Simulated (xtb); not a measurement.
# GFN-FF run of C3H6GeN2 (SMILES [GeH3][n]1cccn1)

What is the energy change on altering one bond length of C3H6GeN2 at GFN-FF? 

Program for the calculation: xtb 6.7.1.

11 further runs of the same task are left out: 11 set aside as unsound or not needed.

### Step 1. Starting point

C3H6GeN2: 12 atoms, total charge 0, spin state singlet. As SMILES, `[GeH3][n]1cccn1`. Geometry: a GFN2-xTB relaxation, a rough one for these elements and not checked as a minimum.

Bond lengths: Ge1–N2 1.836 Å, N2–C3 1.349 Å, C3–C4 1.373 Å, C4–C5 1.402 Å, N2–N6 1.343 Å, C5–N6 1.315 Å, Ge1–H7 1.483 Å, Ge1–H8 1.496 Å, Ge1–H9 1.494 Å, C3–H10 1.074 Å, C4–H11 1.071 Å, C5–H12 1.073 Å. Some angles: Ge1–N2–C3 137.3°, Ge1–N2–N6 111.9°, C3–N2–N6 110.6°, N2–C3–C4 107.6°, C3–C4–C5 104.4°, C4–C5–N6 110.8°, N2–N6–C5 106.6°, N2–Ge1–H7 104.5°, N2–Ge1–H8 106.9°, N2–Ge1–H9 107.8°.

### Step 2. Energy and forces at GFN-FF

File input.inp:

```
$chrg 0
$spin 0
$end
```

File struc.tmol:

```
$coord
     -0.489155607359     -2.014618124202      3.404133743640  ge
     -0.057202009792     -0.370424114949      0.380345177103  n
      1.566129423045     -0.453194119208     -1.584025129445  c
      0.934375082321      1.469658904383     -3.205958164950  c
     -1.133363243244      2.655896684594     -2.049294598589  c
     -1.706120334357      1.537802428437      0.095450066555  n
     -3.267185291388     -2.097104669542      3.767395796576  h
      0.707437872015     -4.561874453892      3.132145462522  h
      0.814264089840     -0.503782087564      5.402462428648  h
      3.023070470609     -1.862136123206     -1.674694188905  h
      1.813059935750      1.952465031963     -4.964027070473  h
     -2.205291490177      4.247310643186     -2.703952419943  h
$end
```

Launch:

```sh
xtb struc.tmol --gff --grad --input input.inp > run.log 2> xtb.err
```

Log (excerpt; [...] marks lines left out):

```text
* xtb version 6.7.1
[...]
         ::                     SUMMARY                     ::
         :::::::::::::::::::::::::::::::::::::::::::::::::::::
         :: total energy              -1.973734673637 Eh    ::
         :: gradient norm              0.051088047239 Eh/a0 ::
         ::.................................................::
         :: bond energy               -2.116614878999 Eh    ::
         :: angle energy               0.035328241180 Eh    ::
         :: torsion energy             0.000337590306 Eh    ::
         :: repulsion energy           0.134328510717 Eh    ::
         :: electrostat energy        -0.022129810030 Eh    ::
         :: dispersion energy         -0.006365775104 Eh    ::
         :: HB energy                  0.000000000000 Eh    ::
         :: XB energy                  0.000000000000 Eh    ::
         :: bonded atm energy          0.001381448293 Eh    ::
         :: external energy            0.000000000000 Eh    ::
         :: add. restraining           0.000000000000 Eh    ::
         :: total charge               0.000000000000 e     ::
[...]
molecular dipole:
                 x           y           z       tot (Debye)
 q only:        0.283      -0.329       0.107       1.137
           -------------------------------------------------
          | TOTAL ENERGY               -1.973734673637 Eh   |
          | GRADIENT NORM               0.051088047239 Eh/α |
           -------------------------------------------------
########################################################################
[WARNING] Runtime exception occurred
-1- gfnff_setup: Could not read topology file.
########################################################################
[...]
```

Standard error:

```text
normal termination of xtb
```

Run time: 0.027 s. Hardware: 1 thread of Intel Xeon Platinum 8259CL at 2.50GHz (Skylake/Cascade Lake), shared host.

### Step 3. The distorted shape, same level

File coord:

```
$coord angs
    -0.3538150    -0.8639330     1.8229760  Ge
    -0.1252350     0.0061370     0.2228560  N
     0.7337950    -0.0376630    -0.8166440  C
     0.3994850     0.9798670    -1.6749340  C
    -0.6947150     1.6075970    -1.0628540  C
    -0.9978050     1.0159270     0.0720960  N
    -1.8238850    -0.9075830     2.0152060  H
     0.3743600    -2.4140400     1.6574600  H
     0.3359250    -0.0644330     2.8804460  H
     1.5047750    -0.7832430    -0.8646240  H
     0.8644650     1.2353570    -2.6052640  H
    -1.2619550     2.4497370    -1.4092840  H
$end
```

Launch:

```sh
xtb coord --gfnff --grad --parallel 1 > out.txt 2> xtb.err
```

Log (excerpt; [...] marks lines left out):

```text
* xtb version 6.7.1
[...]
         ::                     SUMMARY                     ::
         :::::::::::::::::::::::::::::::::::::::::::::::::::::
         :: total energy              -1.968145996123 Eh    ::
         :: gradient norm              0.089089461523 Eh/a0 ::
         ::.................................................::
         :: bond energy               -2.103899362964 Eh    ::
         :: angle energy               0.031108758929 Eh    ::
         :: torsion energy             0.000325852730 Eh    ::
         :: repulsion energy           0.131438159500 Eh    ::
         :: electrostat energy        -0.022105586528 Eh    ::
         :: dispersion energy         -0.006392712914 Eh    ::
         :: HB energy                  0.000000000000 Eh    ::
         :: XB energy                  0.000000000000 Eh    ::
         :: bonded atm energy          0.001378895125 Eh    ::
         :: external energy            0.000000000000 Eh    ::
         :: add. restraining           0.000000000000 Eh    ::
         :: total charge              -0.000000000000 e     ::
[...]
molecular dipole:
                 x           y           z       tot (Debye)
 q only:        0.288      -0.352       0.118       1.194
           -------------------------------------------------
          | TOTAL ENERGY               -1.968145996123 Eh   |
          | GRADIENT NORM               0.089089461523 Eh/α |
           -------------------------------------------------
########################################################################
[WARNING] Runtime exception occurred
-1- gfnff_setup: Could not read topology file.
########################################################################
[...]
```

Standard error:

```text
normal termination of xtb
```

Wall time 0.027 s (1 thread of Intel Xeon Platinum 8259CL at 2.50GHz (Skylake/Cascade Lake), shared host).

### Step 4. What came out

At GFN-FF:

```
                                                          quantity          value
                       first shape: steric energy (arbitrary zero)    -1.97373 Eh
                  first shape: dipole moment (from atomic charges)         1.14 D
                                    first shape: dispersion energy  -16.71 kJ/mol
                             first shape: largest force on an atom     1.703 eV/Å
                   distorted shape: steric energy (arbitrary zero)    -1.96815 Eh
              distorted shape: dipole moment (from atomic charges)         1.19 D
                                distorted shape: dispersion energy  -16.78 kJ/mol
                         distorted shape: largest force on an atom     3.355 eV/Å
energy change with the Ge1–H8 bond stretched from 1.496 to 1.721 Å       0.152 eV
```

With the Ge1–H8 bond stretched from 1.496 to 1.721 Å the energy rises by 0.15 eV (14.7 kJ/mol). The first shape isn't relaxed at this level, so the change isn't measured from a minimum. The largest force (first shape) is 1.70 eV/Å: the shape isn't a stationary point for this species at this level.
